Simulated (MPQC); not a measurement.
# UHF/3-21G run of GeH2 (SMILES [GeH2])

What is the vertical ionisation energy of GeH2 at UHF/3-21G? 

Program for the calculation: MPQC 2.3.1.

3 further runs of the same task are left out: 2 that didn't finish, 1 set aside as unsound or not needed.

### 1 The system as given

GeH2: 3 atoms, total charge 0, spin state singlet. As SMILES, `[GeH2]`. The shape is that of a PBE0-D4/def2-TZVP optimisation.

Bond lengths: Ge1–H2 1.595 Å, Ge1–H3 1.594 Å. Angles: H2–Ge1–H3 90.6°.

### 2 Energy and forces at UHF/3-21G

File mol.in:

```
% GeH2
molecule<Molecule>: (
   symmetry = c1
   unit = angstrom
   { atoms geometry } = {
      Ge [ -0.570100       0.405100      -0.263700 ]
      H  [ 0.783000       0.743600       0.509000 ]
      H  [ -0.212900      -1.148700      -0.245300 ]
   }
)
basis<GaussianBasisSet>: (
   name = "3-21G"
   molecule = $:molecule
   puream = yes
)
mpqc: (
   checkpoint = no
   savestate = no
   restart = no
   do_energy = yes
   do_gradient = yes
   optimize = no
   mole<UHF>: (
      molecule = $:molecule
      basis = $:basis
      total_charge = 0
      multiplicity = 1
      memory = 1000000000
      print_evals = yes
      maxiter = 60
      guess_wavefunction<UHF>: (
         molecule = $:molecule
         total_charge = 0
         multiplicity = 1
         memory = 1000000000
         value_accuracy = 1e-3
         basis<GaussianBasisSet>: (
            name = "STO-3G"
            molecule = $:molecule
         )
      )
   )
)
```

The run is started by

```sh
$ mpqc mol.in > mol.out
```

The program printed:

```text
MPQC: Massively Parallel Quantum Chemistry
[...]
      USCF::init: total charge = 0
[...]
      iter     1 energy = -2052.4337094419 delta = 6.17145e-01
[...]
  <S^2>      = -0.000000
  total scf energy = -2066.4297693368
[...]
Value of the MolecularEnergy: -2066.4297693368
  Gradient of the MolecularEnergy:
      1   -0.0021508826
      2    0.0015081577
      3   -0.0009971743
      4    0.0002192884
      5   -0.0023982010
      6   -0.0001518277
      7    0.0019315941
      8    0.0008900433
      9    0.0011490019
  Function Parameters:
    value_accuracy    = 7.192334e-09 (1.000000e-08) (computed)
[...]
      symmetry = c1
[...]
      nbasis = 26
[...]
    nalpha = 17
    nbeta = 17
[...]
```

Wall time 0.18 s (1 thread of Arm Neoverse V1, shared host).

### 3 The doublet cation at the same level

File job.in:

```
molecule<Molecule>: (
    symmetry = c1
    unit = angstrom
    { atoms geometry } = {
        Ge [ -0.570100       0.405100      -0.263700 ]
        H  [ 0.783000       0.743600       0.509000 ]
        H  [ -0.212900      -1.148700      -0.245300 ]
    }
)
basis<GaussianBasisSet>: (
    name = "3-21G"
    molecule = $:molecule
    puream = yes
)
mpqc: (
    checkpoint = no
    savestate = no
    restart = no
    do_energy = yes
    do_gradient = yes
    optimize = no
    mole<UHF>: (
        molecule = $:molecule
        basis = $:basis
        total_charge = 1
        multiplicity = 2
        memory = 1000000000
        print_evals = yes
        maxiter = 60
        guess_wavefunction<UHF>: (
            molecule = $:molecule
            total_charge = 1
            multiplicity = 2
            memory = 1000000000
            value_accuracy = 1e-3
            basis<GaussianBasisSet>: (
                name = "STO-3G"
                molecule = $:molecule
            )
        )
    )
)
```

The run is started by

```sh
$ mpqc job.in > job.out
```

The program printed:

```text
MPQC: Massively Parallel Quantum Chemistry
[...]
      USCF::init: total charge = 1
[...]
      iter     1 energy = -2052.1690266681 delta = 6.01566e-01
[...]
  <S^2>      = 0.757649
  total scf energy = -2066.1224124386
[...]
Value of the MolecularEnergy: -2066.1224124386
  Gradient of the MolecularEnergy:
      1   -0.0396123321
      2    0.0281294578
      3   -0.0183247520
      4    0.0161708082
      5   -0.0209878176
      6    0.0064071768
      7    0.0234415239
      8   -0.0071416402
      9    0.0119175752
  Function Parameters:
    value_accuracy    = 5.652420e-09 (1.000000e-08) (computed)
[...]
      symmetry = c1
[...]
      nbasis = 26
[...]
    nalpha = 17
    nbeta = 16
[...]
```

Wall time 0.2 s (1 thread of Arm Neoverse V1, shared host).

### 4 What came out

At UHF/3-21G:

```
                                          quantity           value
                        singlet GeH2: total energy  -2066.42977 Eh
            singlet GeH2: largest force on an atom      0.144 eV/Å
                      doublet cation: total energy  -2066.12241 Eh
                              doublet cation: ⟨S²⟩           0.758
          doublet cation: largest force on an atom      2.670 eV/Å
vertical ionisation energy (to the doublet cation)        8.364 eV
```

**Reading.** The vertical ionisation energy comes to 8.36 eV (193 kcal/mol).
